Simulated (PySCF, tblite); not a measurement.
# C4H11AlO: geometry, infrared bands and NMR shifts

What infrared bands and NMR shifts should C4H11AlO (`C=[CH][AlH2-][O+](C)C`) show?

Programs: tblite 0.8.0 and PySCF 2.14.0, with density-fitted response routines of our own. Each step states its level of theory. These are calculated values for one molecule in the gas phase, unless marked as measured. Atoms are numbered from 0 throughout.

**1. The molecule as given**

17 atoms, charge 0, multiplicity 1; geometry from: force field or distance geometry start.

Bonds of the start (Å): C0–C1 1.35, C1–Al2 1.96, Al2–O3 1.87, O3–C4 1.41, O3–C5 1.42, C0–H6 1.08, C0–H7 1.09, C1–H8 1.08, Al2–H9 1.60, Al2–H10 1.61, C4–H11 1.12, C4–H12 1.11, C4–H13 1.12, C5–H14 1.11, C5–H15 1.13, C5–H16 1.11.

**2. Relaxing the molecule with GFN2-xTB**

The job: settings as JSON, then the geometry in Å.

```
{"job": {"kind": "relax", "xc": "GFN2-xTB", "basis": "xTB"}, "charge": 0, "multiplicity": 1}
C      2.839900    -0.435600     0.299100
C      2.125400     0.296700    -0.581000
Al     0.388200     1.061600    -0.088000
O     -0.795200    -0.299600     0.401000
C     -1.124600    -1.085100    -0.724000
C     -1.986200     0.262800     0.934500
H      3.791100    -0.846700     0.007200
H      2.463900    -0.612500     1.306800
H      2.522400     0.459600    -1.569200
H      0.567900     2.073700     1.135200
H     -0.219900     1.854700    -1.345900
H     -1.620000    -0.487100    -1.531600
H     -1.805600    -1.918400    -0.438200
H     -0.206500    -1.564100    -1.152000
H     -2.685800    -0.527200     1.266800
H     -1.755200     0.857400     1.862900
H     -2.506700     0.921800     0.206300
```

The run is started by

```console
$ OMP_NUM_THREADS=1 python probes_run.py task.json out
```

One launch serves the whole session: the jobs run in the order shown.

**Question.** This job is followed by: GFN2-xTB harmonic vibrations, gas phase; GIAO PBE0/pcSseg-1 NMR shielding, non-relativistic, gas phase. Predict these results of the whole session: strongest single infrared mode (GFN2-xTB); zero-point energy (GFN2-xTB); ¹³C shifts against TMS (PBE0/pcSseg-1, means over atoms taken as alike); ¹H shifts against TMS (PBE0/pcSseg-1, means over atoms taken as alike); ²⁷Al shifts against AlH4- (PBE0/pcSseg-1); ¹⁷O shifts against H2O (PBE0/pcSseg-1).

**Answer**, as computed:

| quantity | value |
| --- | --- |
| strongest single infrared mode (GFN2-xTB) | 714 cm⁻¹, 614 km/mol |
| zero-point energy (GFN2-xTB) | 82.6 kcal/mol |
| ¹³C shifts against TMS (PBE0/pcSseg-1, means over atoms taken as alike) | 157.5, 150.4, 61.7 ppm |
| ¹H shifts against TMS (PBE0/pcSseg-1, means over atoms taken as alike) | 7.09, 6.87, 6.44, 4.27, 3.75 ppm |
| ²⁷Al shifts against AlH4- (PBE0/pcSseg-1) | 82.0 ppm |
| ¹⁷O shifts against H2O (PBE0/pcSseg-1) | -6.9 ppm |

**Reading.** The optimisation took 179 steps and gained 0.725 eV; among the close pairs (by a distance rule), Al2–O3 changed most, from 1.869 to 1.913 Å. The lowest mode is imaginary (22i cm⁻¹), so the xTB geometry is not a minimum. The strongest single mode, at 714 cm⁻¹, moves mainly H10 and H9. GFN2-xTB is a fitted tight-binding method: band positions and strengths are rough. Its intensities can rank the bands wrongly. The most deshielded carbon is C1 (alkene CH), at 157.5 ppm: the olefinic region. H8 (hydrogen on an alkene CH) lies farthest downfield among hydrogen, at 7.09 ppm; attached to an sp2 carbon and in the plane of the double bond. At PBE0/pcSseg-1: The widest tensor belongs to C1: span 290 ppm, with a paramagnetic part of -229 ppm.

Wall times with 17 atoms in the input: PBE0/pcSseg-1 NMR shielding in PySCF, 20 s, on one thread of Arm Neoverse V2. The hosts were shared with other jobs, which can slow a run.
